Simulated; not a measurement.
# Ru2W: one candidate structure

Where does Ru2W go from the start given, TiSi2 type (Fddd, No. 70)?

Program: an electronic-structure code. Level of theory: DFT PBE, scalar-relativistic, plane waves, PAW. These are calculated values, not measurements.

**1. The system as given**

The structure is orthorhombic, space group Fddd (No. 70). The conventional cell has a = 4.633 Å, b = 7.995 Å, c = 8.274 Å, α = 90.00°, β = 90.00°, γ = 90.00°. Around Ru (site symmetry 2) lie 5 W at 2.46 to 2.67 Å and 5 Ru at 2.46 to 2.67 Å. W (site symmetry 222) is surrounded by 10 Ru at 2.46 to 2.67 Å.

Structure file:

```
Ru W
1.0
     0.00000    3.99753    4.13684
     2.31669    0.00000    4.13684
     2.31669    3.99753    0.00000
Ru W
4 2
Direct
  0.08300 0.41700 0.08300
  0.41700 0.08300 0.41700
  0.16700 0.83300 0.16700
  0.83300 0.16700 0.83300
  0.75000 0.75000 0.75000
  0.50000 0.50000 0.50000
```

**2. A first look at the start**

File input.yaml:

```yaml
crystal:
  lattice:
    - [0.0, 3.9975333147, 4.1368354105]
    - [2.3166860747, 0.0, 4.1368354105]
    - [2.3166860747, 3.9975333147, 0.0]
  atoms:
    - { symbol: Ru, position: [0.083, 0.417, 0.083] }
    - { symbol: Ru, position: [0.417, 0.083, 0.417] }
    - { symbol: Ru, position: [0.167, 0.833, 0.167] }
    - { symbol: Ru, position: [0.833, 0.167, 0.833] }
    - { symbol: W, position: [0.75, 0.75, 0.75] }
    - { symbol: W, position: [0.5, 0.5, 0.5] }
basis:
  ecutwfc: 420
kpoints:
  mp_grid: { grid: [6, 6, 6] }
hamiltonian:
  xc: pbe
scf:
  occupations: { method: gaussian, width: 0.1 }
  lower_state_search: "off"
output:
  forces: true
  stress: true
  eigenvalues: true
```

The program printed (excerpt; [...] marks lines left out):

```text
Warning: RAYON_NUM_THREADS=1 ignored (pool sized by the plan → 1); use --threads N
[...]
Pseudopotentials: kind: paw
Pseudopotential: Ru, paw, valence charge 16, recommended cutoff 420 eV (normal), Ru.paw
Pseudopotential: W, paw, valence charge 14, recommended cutoff 420 eV (normal), W.paw
Functional definition: PBE
[...]
Crystal: 6 atoms, lattice volume = 76.623 Å³
Basis set: ecut = 420 eV, 1503 PW (Γ), exchange–correlation on 80×64×64 points (8 copies of the dense FFT grid, shifted against one another)
Bands: 56, of which v1, the nominal top of the filled ones, is band 46 counted from 1 (45 counted from 0)
Symmetry: 8 space group operations
Space group: Fddd (ITA 70), of the structure as read, at distance tolerance 4.2e-5 Å
k-points: 46 of 216
[...]
SCF iter   1: F=—  HF=-44280.570121 eV  |F-HF|=—  |Δ(HF+E_count)|=         —  Δρ=9.53e-3  dr2=4.71e-2  ethr=1.77e-3  ⟨swp⟩=5.2  Hψ=9888  notcnv=0  defer=1
[...]
SCF iter   6: F=-44280.560521 eV  HF=-44280.560521 eV  |F-HF|=4.30e-9  |Δ(HF+E_count)|=   3.32e-8  Δρ=4.54e-6  dr2=1.06e-8  ethr=1.09e-10  ⟨swp⟩=8.0  Hψ=9486  notcnv=0
[...]
SCF converged after 6 iterations
Free energy (F): -44280.560521 eV
[...]
E sigma→0 (E₀):  -44280.546056 eV
Entropy (-TS):   -0.028931 eV (-4.822 meV/atom)
Fermi energy:    26.571684 eV
[...]
--- Forces (eV/Å), atoms counted from 1 ---
  atom   1  Ru     0.00000000    -0.43945072    -0.00000000
  atom   2  Ru     0.00000000     0.43945072     0.00000000
  atom   3  Ru     0.00000000     0.43945072    -0.00000000
  atom   4  Ru     0.00000000    -0.43945072     0.00000000
  atom   5  W      0.00000000     0.00000000     0.00000000
  atom   6  W      0.00000000     0.00000000     0.00000000
[...]
--- Stress (GPa, compression-positive) ---
       66.463722       0.000000       0.000000
        0.000000      43.735167       0.000000
        0.000000       0.000000      85.473714
  P = ⅓ Tr σ = 65.2242 GPa (652.242 kbar)
--- Band table (eV; the first three rows and the last of 46) ---
[...]
```

Wall time 9.6 s (1 thread of an Arm CPU, shared host); peak memory 0.43 GiB.

From the probe: pressure 65.2 GPa, largest force 0.44 eV/Å, gap on this mesh none (metal). With stress or forces this large, a rough relaxation on a coarse mesh goes ahead of the careful one.

**3. Rough relaxation on the coarse mesh**

Changes to input.yaml since step 2:

```diff
@@ -25 +25,6 @@
   eigenvalues: true
+relax:
+  adjacent_minimum: "off"
+  f_tol: 0.04
+  max_steps: 70
+  cell: { stress_tol: 0.4 }
```

The program printed:

```text
Warning: RAYON_NUM_THREADS=1 ignored (pool sized by the plan → 1); use --threads N
Engine: dft, aarch64-unknown-linux-gnu
[... 4 set-up lines as earlier in the session ...]
  parameter kappa = 0.804
  parameter beta = 0.06672455060314922
  exchange = pbe_x(kappa = kappa, mu = beta*pi^2/3)
  correlation = pbe_c(beta = beta)
Crystal: 6 atoms, lattice volume = 76.623 Å³
Basis set: ecut = 420 eV, 1503 PW (Γ), exchange–correlation on 80×64×64 points (8 copies of the dense FFT grid, shifted against one another)
Bands: 56, of which v1, the nominal top of the filled ones, is band 46 counted from 1 (45 counted from 0)
[... 2 set-up lines as earlier in the session ...]
k-points: 46 of 216
Non-local potential: Ru, projectors of the file, l = 0: 3, l = 1: 2, l = 2: 2, l = 3: 1
Non-local potential: W, projectors of the file, l = 0: 3, l = 1: 2, l = 2: 2, l = 3: 1
PAW form: soft (Blöchl's): semilocal exchange-correlation on the pseudo side does not see the compensation charge
PAW one-centre angular grid: Ru, 590 points (default); XC on 64 Gauss nodes
PAW one-centre angular grid: W, 590 points (default); XC on 64 Gauss nodes
Initial density: superposition of atomic densities (neutral atoms: chi_scale 0, normalization atom), corrected by the library's trained network
Initial wavefunctions: pseudopotential atomic-orbital guess
Functional: x = pbe(κ = 0.804, μ = 0.2195149727645171), c = pbe(β = 0.06672455060314922)
SCF iter   1: F=—  HF=-44280.570121 eV  |F-HF|=—  |Δ(HF+E_count)|=         —  Δρ=9.53e-3  dr2=4.71e-2  ethr=1.77e-3  ⟨swp⟩=5.2  Hψ=9888  notcnv=0  defer=1
preconditioner: auto → Kerker (q_TF=auto, 2.813 Å⁻¹)  [metal: Δε(μ)=0.005 eV  Ē_g=5.824 eV  σ=0.100 eV  W_gap=0.03  n_scr=26 (ndim 8)  ℏωp=28.1 eV  f_vac=0.000  D(μ)=5.71/eV (n_scr^D=70)]
SCF iter   2: F=—  HF=-44280.562527 eV  |F-HF|=—  |Δ(HF+E_count)|=   7.59e-3  Δρ=4.99e-3  dr2=1.33e-2  ethr=5.12e-5  ⟨swp⟩=1.2  Hψ=3001  notcnv=0  defer=1
SCF iter   3: F=—  HF=-44280.560531 eV  |F-HF|=—  |Δ(HF+E_count)|=   2.00e-3  Δρ=5.84e-4  dr2=1.81e-4  ethr=1.44e-5  ⟨swp⟩=2.3  Hψ=3934  notcnv=0  defer=1
SCF iter   4: F=—  HF=-44280.560519 eV  |F-HF|=—  |Δ(HF+E_count)|=   1.20e-5  Δρ=9.36e-5  dr2=3.73e-6  ethr=1.96e-7  ⟨swp⟩=2.2  Hψ=4271  notcnv=0  defer=1
SCF iter   5: F=—  HF=-44280.560521 eV  |F-HF|=—  |Δ(HF+E_count)|=   1.85e-6  Δρ=2.43e-5  dr2=3.15e-7  ethr=4.05e-9  ⟨swp⟩=2.4  Hψ=4276  notcnv=0  defer=1
SCF iter   6: F=-44280.560521 eV  HF=-44280.560521 eV  |F-HF|=4.31e-9  |Δ(HF+E_count)|=   3.31e-8  Δρ=4.54e-6  dr2=1.07e-8  ethr=1.09e-10  ⟨swp⟩=8.0  Hψ=9507  notcnv=0
SCF 1 converged in 6 iterations: F = -44280.560521 eV  dr2 = 1.07e-8
relax step   1: F+E_penalty+E_count = -44280.56052107 eV  Δ(F+E_penalty+E_count) = +0.000e0 eV  max|allowed force component| = 4.395e-1 eV/Å  Δτ_max = 0.0000 Å  P = +65.224 GPa  Ω = 76.623 Å³  (6 SCF iters, dr2 threshold 1.00e-7 eV, accepted)
Crystal: 6 atoms, lattice volume = 86.023 Å³
Basis set: ecut = 420 eV, 1647 PW (Γ), exchange–correlation on 80×64×64 points (8 copies of the dense FFT grid, shifted against one another)
Initial density: handed on by an earlier stage of this run
Initial wavefunctions: those handed on with the density
iter 1 solved again at ethr=6.39e-4 eV; its pass at ethr=3.10e-3 eV (dr2=5.88e-1 eV) is discarded
SCF iter   1: F=—  HF=-44282.914442 eV  |F-HF|=—  |Δ(HF+E_count)|=         —  Δρ=1.79e-2  dr2=5.88e-1  ethr=6.39e-4  ⟨swp⟩=1.0  Hψ=12169  notcnv=0
preconditioner: auto → Kerker (q_TF=auto, 2.759 Å⁻¹)  [metal: Δε(μ)=0.010 eV  Ē_g=5.067 eV  σ=0.100 eV  W_gap=0.06  n_scr=34 (ndim 8)  ℏωp=26.6 eV  f_vac=0.000  D(μ)=7.07/eV (n_scr^D=70)]
SCF iter   2: F=—  HF=-44282.870422 eV  |F-HF|=—  |Δ(HF+E_count)|=   4.40e-2  Δρ=9.03e-3  dr2=1.53e-1  ethr=6.39e-4  ⟨swp⟩=1.0  Hψ=2576  notcnv=0
SCF iter   3: F=—  HF=-44282.853583 eV  |F-HF|=—  |Δ(HF+E_count)|=   1.68e-2  Δρ=1.06e-3  dr2=1.76e-3  ethr=1.66e-4  ⟨swp⟩=1.3  Hψ=2607  notcnv=0
SCF iter   4: F=—  HF=-44282.853227 eV  |F-HF|=—  |Δ(HF+E_count)|=   3.56e-4  Δρ=2.36e-4  dr2=6.40e-5  ethr=1.91e-6  ⟨swp⟩=2.0  Hψ=3632  notcnv=0
SCF iter   5: F=—  HF=-44282.853227 eV  |F-HF|=—  |Δ(HF+E_count)|=   6.02e-9  Δρ=5.06e-5  dr2=1.62e-6  ethr=6.96e-8  ⟨swp⟩=2.0  Hψ=4249  notcnv=0
SCF iter   6: F=-44282.853227 eV  HF=-44282.853227 eV  |F-HF|=3.70e-8  |Δ(HF+E_count)|=   3.52e-7  Δρ=1.15e-5  dr2=1.01e-7  ethr=6.52e-10  ⟨swp⟩=5.8  Hψ=9449  notcnv=0
SCF 2 converged in 6 iterations: F = -44282.853227 eV  dr2 = 1.01e-7
relax step   2: F+E_penalty+E_count = -44282.85322703 eV  Δ(F+E_penalty+E_count) = -2.293e0 eV  max|allowed force component| = 3.564e-1 eV/Å  Δτ_max = 0.0098 Å  P = +12.584 GPa  Ω = 86.023 Å³  energy of the carried Pulay correction = -6.161e-3 eV  (6 SCF iters, dr2 threshold 6.00e-7 eV, accepted)
Crystal: 6 atoms, lattice volume = 88.501 Å³
Basis set: ecut = 420 eV, 1711 PW (Γ), exchange–correlation on 80×64×64 points (8 copies of the dense FFT grid, shifted against one another)
iter 1 solved again at ethr=2.82e-5 eV; its pass at ethr=3.10e-3 eV (dr2=2.60e-2 eV) is discarded
SCF iter   1: F=—  HF=-44283.091347 eV  |F-HF|=—  |Δ(HF+E_count)|=         —  Δρ=4.90e-3  dr2=2.62e-2  ethr=2.82e-5  ⟨swp⟩=2.0  Hψ=12310  notcnv=0
preconditioner: auto → Kerker (q_TF=auto, 2.746 Å⁻¹)  [metal: Δε(μ)=0.006 eV  Ē_g=4.843 eV  σ=0.100 eV  W_gap=0.03  n_scr=34 (ndim 8)  ℏωp=26.2 eV  f_vac=0.000  D(μ)=7.86/eV (n_scr^D=94)]
SCF iter   2: F=—  HF=-44283.088872 eV  |F-HF|=—  |Δ(HF+E_count)|=   2.48e-3  Δρ=2.63e-3  dr2=6.98e-3  ethr=2.82e-5  ⟨swp⟩=1.0  Hψ=2576  notcnv=0
SCF iter   3: F=—  HF=-44283.087837 eV  |F-HF|=—  |Δ(HF+E_count)|=   1.03e-3  Δρ=3.36e-4  dr2=8.09e-5  ethr=7.59e-6  ⟨swp⟩=1.4  Hψ=2622  notcnv=0
SCF iter   4: F=—  HF=-44283.087831 eV  |F-HF|=—  |Δ(HF+E_count)|=   5.98e-6  Δρ=6.85e-5  dr2=2.15e-6  ethr=8.79e-8  ⟨swp⟩=2.1  Hψ=4483  notcnv=0
iter 5 did not close the SCF: its close was put off for the readings that it lacked (scf_convergence_deferred on its scf_iter line)
SCF iter   5: F=-44283.087831 eV  HF=-44283.087831 eV  |F-HF|=6.67e-9  |Δ(HF+E_count)|=   1.71e-8  Δρ=1.00e-5  dr2=5.26e-8  ethr=2.34e-9  ⟨swp⟩=2.4  Hψ=3708  notcnv=0
SCF iter   6: F=-44283.087831 eV  HF=-44283.087831 eV  |F-HF|=1.23e-9  |Δ(HF+E_count)|=  9.53e-10  Δρ=2.54e-6  dr2=4.03e-9  ethr=5.72e-11  ⟨swp⟩=2.0  Hψ=8233  notcnv=0
SCF 3 converged in 6 iterations: F = -44283.087831 eV  dr2 = 4.03e-9
relax step   3: F+E_penalty+E_count = -44283.08783108 eV  Δ(F+E_penalty+E_count) = -2.346e-1 eV  max|allowed force component| = 2.746e-1 eV/Å  Δτ_max = 0.0112 Å  P = +2.529 GPa  Ω = 88.501 Å³  energy of the carried Pulay correction = -7.669e-3 eV  (6 SCF iters, dr2 threshold 6.00e-7 eV, accepted)
[... 12 lines left out ...]
relax step   4: F+E_penalty+E_count = -44283.15544018 eV  Δ(F+E_penalty+E_count) = -6.761e-2 eV  max|allowed force component| = 1.592e-1 eV/Å  Δτ_max = 0.0135 Å  P = -0.879 GPa  Ω = 89.407 Å³  energy of the carried Pulay correction = -8.210e-3 eV  (6 SCF iters, dr2 threshold 6.00e-7 eV, accepted)
[... 12 lines left out ...]
relax step   5: F+E_penalty+E_count = -44283.16524350 eV  Δ(F+E_penalty+E_count) = -9.803e-3 eV  max|allowed force component| = 5.985e-2 eV/Å  Δτ_max = 0.0211 Å  P = +0.587 GPa  Ω = 89.062 Å³  energy of the carried Pulay correction = -8.005e-3 eV  (6 SCF iters, dr2 threshold 6.00e-7 eV, accepted)
[... 12 lines left out ...]
relax step   6: F+E_penalty+E_count = -44283.16636130 eV  Δ(F+E_penalty+E_count) = -1.118e-3 eV  max|allowed force component| = 1.057e-3 eV/Å  Δτ_max = 0.0052 Å  P = +0.035 GPa  Ω = 89.193 Å³  energy of the carried Pulay correction = -8.082e-3 eV  (6 SCF iters, dr2 threshold 6.00e-7 eV, accepted)
[... 13 lines left out ...]
relax step   7: F+E_penalty+E_count = -44283.17713509 eV  Δ(F+E_penalty+E_count) = -1.077e-2 eV  max|allowed force component| = 5.937e-4 eV/Å  Δτ_max = 0.0000 Å  P = +0.218 GPa  Ω = 89.193 Å³  stress off target by 4.09e-1 GPa  SCF on the basis re-selected at this cell (its energy is not comparable with the rows above)  (6 SCF iters)
[... 14 lines left out ...]
relax step   8: F+E_penalty+E_count = -44283.17720721 eV  Δ(F+E_penalty+E_count) = -7.211e-5 eV  max|allowed force component| = 1.615e-3 eV/Å  Δτ_max = 0.0002 Å  P = -0.011 GPa  Ω = 89.258 Å³  energy of the carried Pulay correction = -2.978e-5 eV  (6 SCF iters, dr2 threshold 4.19e-7 eV, accepted)
iter 1 solved again at ethr=5.57e-9 eV; its pass at ethr=3.10e-3 eV (dr2=5.13e-6 eV) is discarded
SCF iter   1: F=—  HF=-44283.177237 eV  |F-HF|=—  |Δ(HF+E_count)|=         —  Δρ=5.00e-6  dr2=2.61e-9  ethr=5.57e-9  ⟨swp⟩=3.6  Hψ=16897  notcnv=0
iter 2 did not close the SCF: its close was put off for the readings that it lacked (scf_convergence_deferred on its scf_iter line)
SCF iter   2: F=-44283.177239 eV  HF=-44283.177239 eV  |F-HF|=3.38e-9  |Δ(HF+E_count)|=   2.68e-6  Δρ=2.53e-6  dr2=6.08e-10  ethr=2.84e-12  ⟨swp⟩=3.0  Hψ=5587  notcnv=0
iter 3 did not close the SCF: its close was put off for the readings that it lacked (scf_convergence_deferred on its scf_iter line)
SCF iter   3: F=-44283.177239 eV  HF=-44283.177239 eV  |F-HF|=2.18e-11  |Δ(HF+E_count)|=   3.44e-9  Δρ=2.27e-7  dr2=1.03e-11  ethr=1.00e-12  ⟨swp⟩=2.1  Hψ=4704  notcnv=0
iter 4 did not close the SCF: its close was put off for the readings that it lacked (scf_convergence_deferred on its scf_iter line)
SCF iter   4: F=-44283.177239 eV  HF=-44283.177239 eV  |F-HF|=2.18e-11  |Δ(HF+E_count)|=  2.91e-11  Δρ=3.07e-8  dr2=3.98e-13  ethr=1.00e-12  ⟨swp⟩=1.0  Hψ=2576  notcnv=0
iter 5 did not close the SCF: its close was put off for the readings that it lacked (scf_convergence_deferred on its scf_iter line)
SCF iter   5: F=-44283.177239 eV  HF=-44283.177239 eV  |F-HF|=2.18e-11  |Δ(HF+E_count)|=  2.18e-11  Δρ=5.88e-9  dr2=2.18e-14  ethr=1.00e-12  ⟨swp⟩=1.0  Hψ=2576  notcnv=0
SCF iter   6: F=-44283.177239 eV  HF=-44283.177239 eV  |F-HF|=7.28e-12  |Δ(HF+E_count)|=  7.28e-12  Δρ=1.17e-9  dr2=9.99e-16  ethr=1.00e-12  ⟨swp⟩=1.0  Hψ=5336  notcnv=0
SCF 9 converged in 6 iterations: F = -44283.177239 eV  dr2 = 9.99e-16
relax step   9: F+E_penalty+E_count = -44283.17723935 eV  Δ(F+E_penalty+E_count) = -3.214e-5 eV  max|allowed force component| = 1.620e-3 eV/Å  Δτ_max = 0.0000 Å  P = -0.011 GPa  Ω = 89.258 Å³  stress off target by 5.32e-2 GPa  SCF on the basis re-selected at this cell (its energy is not comparable with the rows above)  (6 SCF iters)
basis re-selected at this cell: Δ(F+E_penalty+E_count) = -3.214e-5 eV, ΔP = -0.001 GPa vs the last step (what re-selecting the basis moved, of the pressure what is left beyond the Pulay correction that the steps carried, after the strain that the cell walked since its last selection, with what the two solves' SCF thresholds leave and, on support functions, any second-order correction that the steps lacked; it is no measure of the basis error at this ecutwfc). This SCF's stress stands 5.32e-2 GPa from its target on what of the cell is left free (relax.cell.stress_tol is 4.00e-1 GPa) and its largest allowed force component is 1.62e-3 eV/Å (relax.f_tol is 4.00e-2 eV/Å): within both
SCF converged after 6 iterations
Free energy (F): -44283.177239 eV
Harris-Foulkes:  -44283.177239 eV  (|F-HF|=7.28e-12)
Internal energy: -44283.137210 eV  (E = F + TS)
E sigma→0 (E₀):  -44283.157225 eV
Entropy (-TS):   -0.040029 eV (-6.672 meV/atom)
Fermi energy:    22.156847 eV
--- Per-component energies (eV) ---
  E_band       = -458.860761
  E_kinetic    = 2955.276797
  E_local      = -6609.717707  (includes V_loc(G=0)·N_el)
  E_nonlocal   = 1375.691325
  E_hartree    = 2195.061456
  E_xc         = -1294.564378
  E_vxc        = -1432.474592  (∫ρ·V_xc dr)
  E_paw        = -30968.632783  (= ΣΔE_a)
  E_vpaw       = -1137.758675  (= ΣTr[D̂ρ^β])
  E_aug_tail   = -0.000822  (compensation charges beyond the density's cutoff)
  E_ewald      = -11936.251098
  E_smearing   = -0.040029  (= −TS)
  E_closure    = -0.000000  (closes the sum)
  Σ components = -44283.177239   (vs F -44283.177239, Δ=0.00e0)
--- Forces (eV/Å), atoms counted from 1 ---
  atom   1  Ru    -0.00000000    -0.00161955    -0.00000000
  atom   2  Ru     0.00000000     0.00161955     0.00000000
  atom   3  Ru     0.00000000     0.00161955    -0.00000000
  atom   4  Ru    -0.00000000    -0.00161955     0.00000000
  atom   5  W     -0.00000000    -0.00000000     0.00000000
  atom   6  W      0.00000000     0.00000000     0.00000000
  max |Σ_I F_I| component: 4.34e-18 eV/Å
--- Stress (GPa, compression-positive) ---
        0.022849       0.000000       0.000000
        0.000000      -0.003738       0.000000
        0.000000       0.000000      -0.053159
  P = ⅓ Tr σ = -0.0113 GPa (-0.113 kbar)
--- Band table (eV; the first three rows and the last of 46) ---
  k-point 0: bands = ["-52.0778", "-52.0588", "-50.5373", "-50.4793", "-50.4745", "-50.4257", "-20.8341", "-20.7008", "-20.6744", "-20.6664", "-20.6590", "-20.6098", "-20.4708", "-20.4503", "-20.3961", "-20.3302", "-20.2795", "-20.1654", "-16.3430", "-16.3219", "-16.2510", "-16.2166", "-16.2159", "-16.1753", "13.7830", "16.3600", "17.5721", "17.7585", "17.8181", "17.8339", "18.1901", "18.3539", "19.0070", "19.0648", "19.1004", "19.2141", "19.2644", "19.8919", "20.0136", "20.2698", "20.6307", "20.8687", "20.8825", "20.8846", "21.5352", "21.8011", "22.1470", "22.3399", "22.8258", "23.2184", "23.2967", "23.9775", "24.5101", "24.9137", "25.1829", "25.2906"]
  k-point 1: bands = ["-52.0761", "-52.0594", "-50.5328", "-50.4799", "-50.4749", "-50.4309", "-20.8101", "-20.7150", "-20.6990", "-20.6515", "-20.6284", "-20.6106", "-20.4620", "-20.4348", "-20.3894", "-20.3454", "-20.2822", "-20.1907", "-16.3403", "-16.3282", "-16.2579", "-16.2304", "-16.2127", "-16.1812", "14.1836", "16.6591", "17.0517", "17.4343", "17.5864", "18.0023", "18.1654", "18.5951", "18.7914", "18.8394", "19.1612", "19.2310", "19.4219", "19.6761", "20.3097", "20.5319", "20.5607", "20.7750", "20.9172", "21.0496", "21.2969", "21.6328", "21.9752", "22.1270", "22.6689", "23.2962", "23.8857", "24.1013", "24.5853", "24.9237", "25.4646", "26.0738"]
  k-point 2: bands = ["-52.0723", "-52.0609", "-50.5216", "-50.4810", "-50.4759", "-50.4429", "-20.7661", "-20.7407", "-20.6738", "-20.6560", "-20.6170", "-20.5466", "-20.4624", "-20.4407", "-20.3751", "-20.3689", "-20.3160", "-20.2217", "-16.3482", "-16.3243", "-16.2861", "-16.2471", "-16.2117", "-16.1855", "15.2351", "16.6078", "17.1524", "17.2920", "17.4284", "17.5394", "17.5998", "18.5090", "18.6537", "18.8635", "18.9849", "19.3300", "19.6335", "19.6749", "19.9373", "20.0629", "20.4787", "20.6994", "21.0115", "21.3536", "21.7436", "22.0050", "22.1375", "22.4025", "23.2933", "23.4856", "23.8898", "24.1962", "24.5489", "24.8795", "25.3140", "25.8157"]
  k-point 45: bands = ["-52.0665", "-52.0665", "-50.5108", "-50.5108", "-50.4502", "-50.4502", "-20.7109", "-20.7109", "-20.6303", "-20.6303", "-20.5405", "-20.5405", "-20.4919", "-20.4919", "-20.3741", "-20.3741", "-20.3228", "-20.3228", "-16.3371", "-16.3371", "-16.2994", "-16.2994", "-16.2076", "-16.2076", "15.7729", "15.7729", "17.7507", "17.7507", "17.7762", "17.7762", "18.4463", "18.4463", "18.5905", "18.5905", "19.2291", "19.2291", "19.6340", "19.6340", "20.1289", "20.1289", "20.2471", "20.2471", "21.3315", "21.3315", "21.5674", "21.5674", "22.2781", "22.2781", "22.8273", "22.8273", "23.6806", "23.6806", "24.4760", "24.4760", "24.5231", "24.5231"]
--- Relaxed structure (7 steps of the walk, 7 accepted, 2 SCFs on fresh bases) ---
  F+E_penalty+E_count = -44283.17723935 eV   max|allowed force component| = 1.620e-3 eV/Å   (the final SCF, on the basis selected at the relaxed cell)
  cell:  # Å, volume = 89.2581 Å³
    - [0.0, 4.012072479015221, 4.519950490715535]
    - [2.4610195934028174, 0.0, 4.519950490715535]
    - [2.4610195934028174, 4.012072479015221, 0.0]
  atoms:
    - { symbol: Ru, position: [0.07671823184793317, 0.42328176815206675, 0.07671823184793317] }
    - { symbol: Ru, position: [0.42328176815206675, 0.0767182318479332, 0.42328176815206675] }
    - { symbol: Ru, position: [0.17328176815206692, 0.8267182318479329, 0.17328176815206692] }
    - { symbol: Ru, position: [0.8267182318479331, 0.17328176815206675, 0.8267182318479331] }
    - { symbol: W, position: [0.7499999999999999, 0.7500000000000001, 0.75] }
    - { symbol: W, position: [0.5, 0.4999999999999999, 0.5] }
```

Wall time 1.7 min (1 thread of an Arm CPU, shared host); peak memory 0.49 GiB.

Step by step:

| step | energy from step 1 (eV/cell) | largest force component (eV/Å) | pressure (GPa) | volume (Å³) |
| --- | --- | --- | --- | --- |
| 1 | 0.0000 | 0.4395 | 65.22 | 76.62 |
| 2 | -2.2927 | 0.3564 | 12.58 | 86.02 |
| 3 | -2.5273 | 0.2746 | 2.53 | 88.50 |
| 4 | -2.5949 | 0.1592 | -0.88 | 89.41 |
| 5 | -2.6047 | 0.0598 | 0.59 | 89.06 |
| 6 | -2.6058 | 0.0011 | 0.03 | 89.19 |
| 7 | -2.6166 | 0.0006 | 0.22 | 89.19 |
| 8 | -2.6167 | 0.0016 | -0.01 | 89.26 |
| 9 | -2.6167 | 0.0016 | -0.01 | 89.26 |

Step 1 is the start. Steps 7, 9 each repeat the geometry before them on a plane-wave basis chosen anew, so the energy can jump there without any move.

Lengths and angles in the start's conventional setting:

|  | before | after | change |
| --- | --- | --- | --- |
| a (Å) | 4.633 | 4.922 | +6.2 % |
| b (Å) | 7.995 | 8.024 | +0.4 % |
| c (Å) | 8.274 | 9.040 | +9.3 % |
| volume (Å³/atom) | 12.77 | 14.88 | +16.5 % |
| shortest distance (Å) | 2.462 | 2.622 | +6.5 % |
| space group (0.01 Å) | Fddd | Fddd | same |

The run keeps the 8 symmetry operations of the start, so it could not have lowered the symmetry.

(Continued in part 2 of 2.)
